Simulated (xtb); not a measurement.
# GFN2-xTB run of C6H15In (InEt3)

Aim: a structure relaxation of C6H15In (InEt3). 

Program for the calculation: xtb 6.7.1.

2 further runs of the same task are left out: 2 set aside as unsound or not needed.

### 1 The molecule

C6H15In: 22 atoms, total charge 0, spin state singlet. As SMILES, `C[CH2][In]([CH2]C)[CH2]C`. The shape comes from GFN2-xTB, which is rough for such elements, and wasn't checked as a minimum. The run starts from this shape.

Some bond lengths: In1–C2 2.287 Å, C2–C3 1.525 Å, In1–C9 2.289 Å, C9–C10 1.524 Å, In1–C16 2.290 Å, C16–C17 1.524 Å, C2–H4 1.093 Å, C2–H5 1.093 Å, C3–H6 1.093 Å, C3–H7 1.092 Å, C3–H8 1.092 Å, C9–H11 1.093 Å, C9–H12 1.093 Å, C10–H13 1.093 Å, C10–H14 1.092 Å, C10–H15 1.092 Å. Some angles: In1–C2–C3 110.6°, C2–In1–C9 119.8°, C2–In1–C16 119.8°, C9–In1–C16 120.4°, In1–C9–C10 110.6°, In1–C16–C17 110.8°, In1–C2–H4 108.9°, In1–C2–H5 109.1°, C3–C2–H4 110.1°, C3–C2–H5 110.2°.

### 2 A structure relaxation at GFN2-xTB

The input, struc.tmol:

```
$coord
     -0.193923694909      0.021429494253      0.508468608353  in
      4.126859500003      0.018216959841      0.423071884781  c
      5.193042979517      0.063513695049      3.099944529359  c
      4.775980423812      1.673239099789     -0.628296141916  h
      4.781706293969     -1.667229770712     -0.575421604949  h
      7.258116791246      0.076590599831      3.076776487071  h
      4.557584775589      1.744519569210      4.112894423942  h
      4.579297728761     -1.595892609508      4.161120234642  h
     -2.340614777961      3.777449139559      0.509130012497  c
     -2.508479149612      4.848999441267     -2.159579015222  c
     -1.363475193440      5.110669817744      1.748015562540  h
     -4.233194389035      3.462582972674      1.274771449150  h
     -3.507331687305      6.656276815076     -2.173374015932  h
     -0.625707217125      5.157364950284     -2.945780672112  h
     -3.520162927692      3.555217347303     -3.408158860285  h
     -2.347398894749     -3.731169746767      0.487643826460  c
     -2.224491107603     -4.967164015840     -2.111372101783  c
     -4.310181831353     -3.369721830910      1.021283586793  h
     -1.521040557711     -4.985003030457      1.906525789874  h
     -3.207318767760     -6.783455383263     -2.117154663724  h
     -3.102155508924     -3.763937597768     -3.538720038235  h
     -0.267112787716     -5.302514813916     -2.671770384041  h
$end
```

Started as:

```sh
$ xtb struc.tmol --gfn 2 --opt vtight | tee struc.out
```

Standard output:

```text
* xtb version 6.7.1
   ID    Z sym.   atoms
    1   49 in     1
    2    6 c      2, 3, 9, 10, 16, 17
    3    1 h      4-8, 11-15, 18-22

           -------------------------------------------------
          |                Calculation Setup                |
           -------------------------------------------------

          program call               : xtb struc.tmol --gfn 2 --opt vtight
          coordinate file            : struc.tmol
          omp threads                :                     1

           -------------------------------------------------
          |                 G F N 2 - x T B                 |
           -------------------------------------------------

      * Hamiltonian:
        H0-scaling (s, p, d)           1.850000    2.230000    2.230000
        zeta-weighting                 0.500000
      * Dispersion:
        s8                             2.700000
        a1                             0.520000
        a2                             5.000000
        s9                             5.000000
      * Repulsion:
        kExp                           1.500000    1.000000
        rExp                           1.000000
      * Coulomb:
        alpha                          2.000000
        third order                    shell-resolved
        anisotropic                    true
        a3                             3.000000
        a5                             4.000000
        cn-shift                       1.200000
        cn-exp                         4.000000
        max-rad                        5.000000

          ...................................................
          :                      SETUP                      :
          :.................................................:
          :  # basis functions                  49          :
          :  # atomic orbitals                  48          :
          :  # shells                           30          :
          :  # electrons                        42          :
          :  max. iterations                   250          :
          :  Hamiltonian                  GFN2-xTB          :
          :  restarted?                      false          :
          :  GBSA solvation                  false          :
          :  PC potential                    false          :
          :  electronic temp.          300.0000000     K    :
          :  accuracy                    1.0000000          :
          :  -> integral cutoff          0.2500000E+02      :
          :  -> integral neglect         0.1000000E-07      :
          :  -> SCF convergence          0.1000000E-05 Eh   :
          :  -> wf. convergence          0.1000000E-03 e    :
          :  Broyden damping             0.4000000          :
          :  net charge                          0          :
          :  unpaired electrons                  0          :
          ...................................................

 iter      E             dE          RMSdq      gap      omega  full diag
   1    -21.8407601 -0.218408E+02  0.121E+01    2.91       0.0  T
   2    -21.9242822 -0.835221E-01  0.474E+00    3.11       1.0  T
   3    -21.9256252 -0.134292E-02  0.298E+00    3.01       1.0  T
[... 7 lines of this table left out ...]
  11    -21.9270524 -0.105194E-08  0.144E-04    3.08     148.5  T

   *** convergence criteria satisfied after 11 iterations ***

         #    Occupation            Energy/Eh            Energy/eV
      -------------------------------------------------------------
         1        2.0000           -0.5955723             -16.2063
       ...           ...                  ...                  ...
        15        2.0000           -0.4488944             -12.2150
        16        2.0000           -0.4465129             -12.1502
        17        2.0000           -0.4288375             -11.6693
[... 8 lines of this table left out ...]
        26                          0.0205766               0.5599
       ...                                ...                  ...
        48                          0.9496823              25.8422
      -------------------------------------------------------------
                  HL-Gap            0.1131303 Eh            3.0784 eV
             Fermi-level           -0.2932467 Eh           -7.9797 eV

 SCC (total)                   0 d,  0 h,  0 min,  0.021 sec
 SCC setup                      ...        0 min,  0.000 sec (  0.587%)
 Dispersion                     ...        0 min,  0.000 sec (  0.609%)
 classical contributions        ...        0 min,  0.000 sec (  0.172%)
 integral evaluation            ...        0 min,  0.002 sec ( 10.234%)
 iterations                     ...        0 min,  0.010 sec ( 46.346%)
 molecular gradient             ...        0 min,  0.008 sec ( 40.647%)
 printout                       ...        0 min,  0.000 sec (  1.316%)

[... 43 lines left out ...]
          :   energy convergence         0.1000000E-06 Eh   :
[... 46 lines left out ...]
 * total energy  :   -21.6296093 Eh     change       -0.6502613E-06 Eh
[... 56 lines left out ...]
 * total energy  :   -21.6296129 Eh     change       -0.1299758E-05 Eh
[... 53 lines left out ...]
 * total energy  :   -21.6296193 Eh     change       -0.2631955E-05 Eh
[... 54 lines left out ...]
 * total energy  :   -21.6296322 Eh     change       -0.4731146E-05 Eh
[... 54 lines left out ...]
 * total energy  :   -21.6296507 Eh     change       -0.8879311E-05 Eh
[... 54 lines left out ...]
 * total energy  :   -21.6297083 Eh     change       -0.2059464E-04 Eh
[... 52 lines left out ...]
 * total energy  :   -21.6298413 Eh     change       -0.1342517E-03 Eh
[... 63 lines left out ...]
 * total energy  :   -21.6299235 Eh     change       -0.2042842E-05 Eh
[... 56 lines left out ...]
 * total energy  :   -21.6299909 Eh     change       -0.1961343E-04 Eh
[... 54 lines left out ...]
 * total energy  :   -21.6300450 Eh     change       -0.1523624E-04 Eh
[... 56 lines left out ...]
 * total energy  :   -21.6300786 Eh     change       -0.1180047E-04 Eh
[... 54 lines left out ...]
 * total energy  :   -21.6301362 Eh     change       -0.2380896E-04 Eh
[... 56 lines left out ...]
 * total energy  :   -21.6302125 Eh     change       -0.2502440E-04 Eh
[... 52 lines left out ...]
 * total energy  :   -21.6303355 Eh     change       -0.5212893E-04 Eh
[... 63 lines left out ...]
 * total energy  :   -21.6304470 Eh     change       -0.1218370E-03 Eh
[... 54 lines left out ...]
 * total energy  :   -21.6304857 Eh     change       -0.1747696E-04 Eh
[... 52 lines left out ...]
 * total energy  :   -21.6305366 Eh     change       -0.1578285E-04 Eh
[... 54 lines left out ...]
 * total energy  :   -21.6305710 Eh     change       -0.1325637E-04 Eh
[... 53 lines left out ...]
 * total energy  :   -21.6306192 Eh     change       -0.1861253E-04 Eh
[... 55 lines left out ...]
 * total energy  :   -21.6307172 Eh     change       -0.2639217E-04 Eh
[... 49 lines left out ...]
 * total energy  :   -21.6322224 Eh     change       -0.1607677E-04 Eh
[... 53 lines left out ...]
 * total energy  :   -21.6322743 Eh     change       -0.1761207E-04 Eh
[... 52 lines left out ...]
 * total energy  :   -21.6323384 Eh     change       -0.3006760E-04 Eh
[... 54 lines left out ...]
 * total energy  :   -21.6323841 Eh     change       -0.1355193E-04 Eh
[... 52 lines left out ...]
 * total energy  :   -21.6324030 Eh     change       -0.6334922E-05 Eh
[... 55 lines left out ...]
 * total energy  :   -21.6324158 Eh     change       -0.3006798E-05 Eh
[... 53 lines left out ...]
 * total energy  :   -21.6324231 Eh     change       -0.3250812E-05 Eh
[... 63 lines left out ...]
 * total energy  :   -21.6324322 Eh     change       -0.3118847E-05 Eh
[... 53 lines left out ...]
 * total energy  :   -21.6324339 Eh     change       -0.9273249E-06 Eh
[... 54 lines left out ...]
 * total energy  :   -21.6324350 Eh     change       -0.4216930E-06 Eh
[... 51 lines left out ...]
 * total energy  :   -21.6324357 Eh     change       -0.3811034E-06 Eh
[... 52 lines left out ...]
 * total energy  :   -21.6324366 Eh     change       -0.2789740E-06 Eh
[... 51 lines left out ...]
 * total energy  :   -21.6324375 Eh     change       -0.2820623E-06 Eh
[... 49 lines left out ...]
 * total energy  :   -21.6324383 Eh     change       -0.3400442E-06 Eh
[... 50 lines left out ...]
 * total energy  :   -21.6324399 Eh     change       -0.3984109E-06 Eh
[... 50 lines left out ...]
 * total energy  :   -21.6324402 Eh     change       -0.2715371E-06 Eh
[... 50 lines left out ...]
 * total energy  :   -21.6324401 Eh     change        0.1072510E-06 Eh
[... 61 lines left out ...]
 * total energy  :   -21.6324403 Eh     change       -0.1027670E-06 Eh
[... 22 lines left out ...]
 total energy gain   :        -0.0028317 Eh       -1.7769 kcal/mol
[... 75 lines left out ...]
          :  -> SCF convergence          0.1000000E-05 Eh   :
[... 40 lines left out ...]
         :: total energy             -21.632440322383 Eh    ::
[... 13 lines left out ...]
           -------------------------------------------------
          |                Property Printout                |
           -------------------------------------------------

    * Orbital Energies and Occupations

         #    Occupation            Energy/Eh            Energy/eV
      -------------------------------------------------------------
         1        2.0000           -0.5936151             -16.1531
       ...           ...                  ...                  ...
         9        2.0000           -0.4860147             -13.2251
        10        2.0000           -0.4860007             -13.2248
        11        2.0000           -0.4756028             -12.9418
[... 20 lines of this table left out ...]
        32                          0.1654345               4.5017
       ...                                ...                  ...
        48                          1.0365946              28.2072
      -------------------------------------------------------------
                  HL-Gap            0.1169671 Eh            3.1828 eV
             Fermi-level           -0.2902307 Eh           -7.8976 eV

     #   Z          covCN         q      C6AA      α(0)
     1  49 in       2.578     0.146   278.331    31.645
     2   6 c        3.652    -0.131    23.365     6.942
     3   6 c        3.779    -0.092    22.282     6.725
[... 18 lines of this table left out ...]
    22   1 h        0.924     0.039     2.463     2.454

 Mol. C6AA /au·bohr⁶  :       4734.076873
 Mol. C8AA /au·bohr⁸  :     190922.227360
 Mol. α(0) /au        :        109.873301

Wiberg/Mayer (AO) data.
largest (>0.10) Wiberg bond orders for each atom

 ---------------------------------------------------------------------------
     #   Z sym  total        # sym  WBO       # sym  WBO       # sym  WBO
 ---------------------------------------------------------------------------
     1  49 in   2.588 --    16 c    0.685     9 c    0.685     2 c    0.685
     2   6 c    3.945 --     3 c    1.021     4 h    0.945     5 h    0.944
                             1 in   0.685    16 c    0.166     9 c    0.166
     3   6 c    3.997 --     2 c    1.021     6 h    0.976     8 h    0.971
                             7 h    0.971
     4   1 h    0.998 --     2 c    0.945
     5   1 h    0.998 --     2 c    0.944
     6   1 h    0.990 --     3 c    0.976
[... 4 lines of this table left out ...]
    10   6 c    3.997 --     9 c    1.021    13 h    0.976    15 h    0.971
                            14 h    0.971
    11   1 h    0.998 --     9 c    0.945
    12   1 h    0.998 --     9 c    0.944
    13   1 h    0.990 --    10 c    0.976
[... 4 lines of this table left out ...]
    17   6 c    3.997 --    16 c    1.021    20 h    0.976    22 h    0.971
                            21 h    0.970
    18   1 h    0.998 --    16 c    0.945
    19   1 h    0.998 --    16 c    0.944
    20   1 h    0.990 --    17 c    0.976
    21   1 h    0.997 --    17 c    0.970
    22   1 h    0.997 --    17 c    0.971
 ---------------------------------------------------------------------------

Topologies differ in total number of bonds
Writing topology from bond orders to xtbtopo.mol

molecular dipole:
                 x           y           z       tot (Debye)
 q only:       -0.001      -0.001       0.004
   full:       -0.001      -0.001       0.003       0.008
molecular quadrupole (traceless):
                xx          xy          yy          xz          yz          zz
 q only:       -0.081       0.014      -0.105      -0.090      -0.036       0.185
  q+dip:        0.214      -0.018       0.277       0.238       0.071      -0.491
   full:       -1.124       0.126      -1.522      -1.350      -0.389       2.646

           -------------------------------------------------
          |                Geometry Summary                 |
           -------------------------------------------------

      molecular mass/u    :      202.0016133
   center of mass at/Å    :        0.0032612       0.0004573      -0.0094162
  moments of inertia/u·Å² :        0.3631426E+03   0.3635038E+03   0.7077267E+03
rotational constants/cm⁻¹ :        0.4642152E-01   0.4637539E-01   0.2381941E-01

 * 18 selected distances

     #   Z          #   Z                                           value/Å
     2   6 c        3   6 c                                       1.5227074 (max)
     2   6 c        4   1 h                                       1.0934607
     2   6 c        5   1 h                                       1.0933739
     3   6 c        6   1 h                                       1.0928970
     3   6 c        7   1 h                                       1.0917340
     3   6 c        8   1 h                                       1.0916768
     9   6 c       10   6 c                                       1.5226929
     9   6 c       11   1 h                                       1.0934278
     9   6 c       12   1 h                                       1.0934031
    10   6 c       13   1 h                                       1.0929005
    10   6 c       14   1 h                                       1.0917355
    10   6 c       15   1 h                                       1.0916686
    16   6 c       17   6 c                                       1.5227010
    16   6 c       18   1 h                                       1.0934622
    16   6 c       19   1 h                                       1.0933793
    17   6 c       20   1 h                                       1.0928998
    17   6 c       21   1 h                                       1.0917407
    17   6 c       22   1 h                                       1.0916646 (min)

 * 2 distinct bonds (by element types)

   Z      Z             #   av. dist./Å        max./Å        min./Å
   1 H    6 C          15     1.0926283     1.0934622     1.0916646
   6 C    6 C           3     1.5227004     1.5227074     1.5226929

optimized geometry written to: xtbopt.tmol

           -------------------------------------------------
          | TOTAL ENERGY              -21.632440322383 Eh   |
          | GRADIENT NORM               0.000025185514 Eh/α |
          | HOMO-LUMO GAP               3.182838142746 eV   |
           -------------------------------------------------

------------------------------------------------------------------------
------------------------------------------------------------------------
 total:
 * wall-time:     0 d,  0 h,  0 min,  2.081 sec
 *  cpu-time:     0 d,  0 h,  0 min,  2.078 sec
 * ratio c/w:     0.998 speedup
 SCF:
 * wall-time:     0 d,  0 h,  0 min,  0.021 sec
 *  cpu-time:     0 d,  0 h,  0 min,  0.021 sec
 * ratio c/w:     1.000 speedup
 ANC optimizer:
 * wall-time:     0 d,  0 h,  0 min,  2.047 sec
 *  cpu-time:     0 d,  0 h,  0 min,  2.044 sec
 * ratio c/w:     0.998 speedup
```

Standard error:

```text
normal termination of xtb
```

Run time: 2.1 s. Hardware: 1 thread of Intel Xeon at 2.70GHz, shared host.

The path in brief:

| step | energy from the first frame kept (eV) |
| --- | --- |
| 0 | 0.0000 |
| 7 | -0.0003 |
| 14 | -0.0015 |
| 21 | -0.0085 |
| 28 | -0.0119 |
| 35 | -0.0151 |
| 42 | -0.0195 |
| 49 | -0.0253 |
| 56 | -0.0282 |
| 63 | -0.0404 |
| 70 | -0.0488 |
| 77 | -0.0588 |
| 84 | -0.0655 |
| 91 | -0.0687 |
| 98 | -0.0707 |
| 105 | -0.0743 |
| 112 | -0.0762 |
| 119 | -0.0767 |
| 126 | -0.0769 |
| 133 | -0.0770 |
| 140 | -0.0770 |
| 147 | -0.0770 |
| 151 | -0.0771 |

After the run. Some bond lengths: In1–C2 2.287 Å, C2–C3 1.523 Å, In1–C9 2.287 Å, C9–C10 1.523 Å, In1–C16 2.287 Å, C16–C17 1.523 Å, C2–H4 1.093 Å, C2–H5 1.093 Å, C3–H6 1.093 Å, C3–H7 1.092 Å, C3–H8 1.092 Å, C9–H11 1.093 Å, C9–H12 1.093 Å, C10–H13 1.093 Å, C10–H14 1.092 Å, C10–H15 1.092 Å. Some angles: In1–C2–C3 111.0°, C2–In1–C9 120.0°, C2–In1–C16 120.0°, C9–In1–C16 120.0°, In1–C9–C10 111.0°, In1–C16–C17 111.0°, In1–C2–H4 108.6°, In1–C2–H5 108.7°, C3–C2–H4 110.5°, C3–C2–H5 110.5°.

### 3 Results

Level: GFN2-xTB.

| quantity | value |
| --- | --- |
| total energy at the end | -21.63244 Eh |
| dipole moment | 0.01 D |
| HOMO energy | -9.49 eV |
| LUMO energy | -6.31 eV |
| HOMO–LUMO gap | 3.18 eV |
| dispersion energy | -32.26 kJ/mol |
| mean polarisability (D4 model) | 109.9 bohr³ |

In words: At the final geometry: Some bond lengths: In1–C2 2.287 Å, C2–C3 1.523 Å, In1–C9 2.287 Å, C9–C10 1.523 Å, In1–C16 2.287 Å, C16–C17 1.523 Å, C2–H4 1.093 Å, C2–H5 1.093 Å, C3–H6 1.093 Å, C3–H7 1.092 Å, C3–H8 1.092 Å, C9–H11 1.093 Å, C9–H12 1.093 Å, C10–H13 1.093 Å, C10–H14 1.092 Å, C10–H15 1.092 Å. Some angles: In1–C2–C3 111.0°, C2–In1–C9 120.0°, C2–In1–C16 120.0°, C9–In1–C16 120.0°, In1–C9–C10 111.0°, In1–C16–C17 111.0°, In1–C2–H4 108.6°, In1–C2–H5 108.7°, C3–C2–H4 110.5°, C3–C2–H5 110.5°. The optimisation took 152 steps and changed the energy by -0.077 eV.
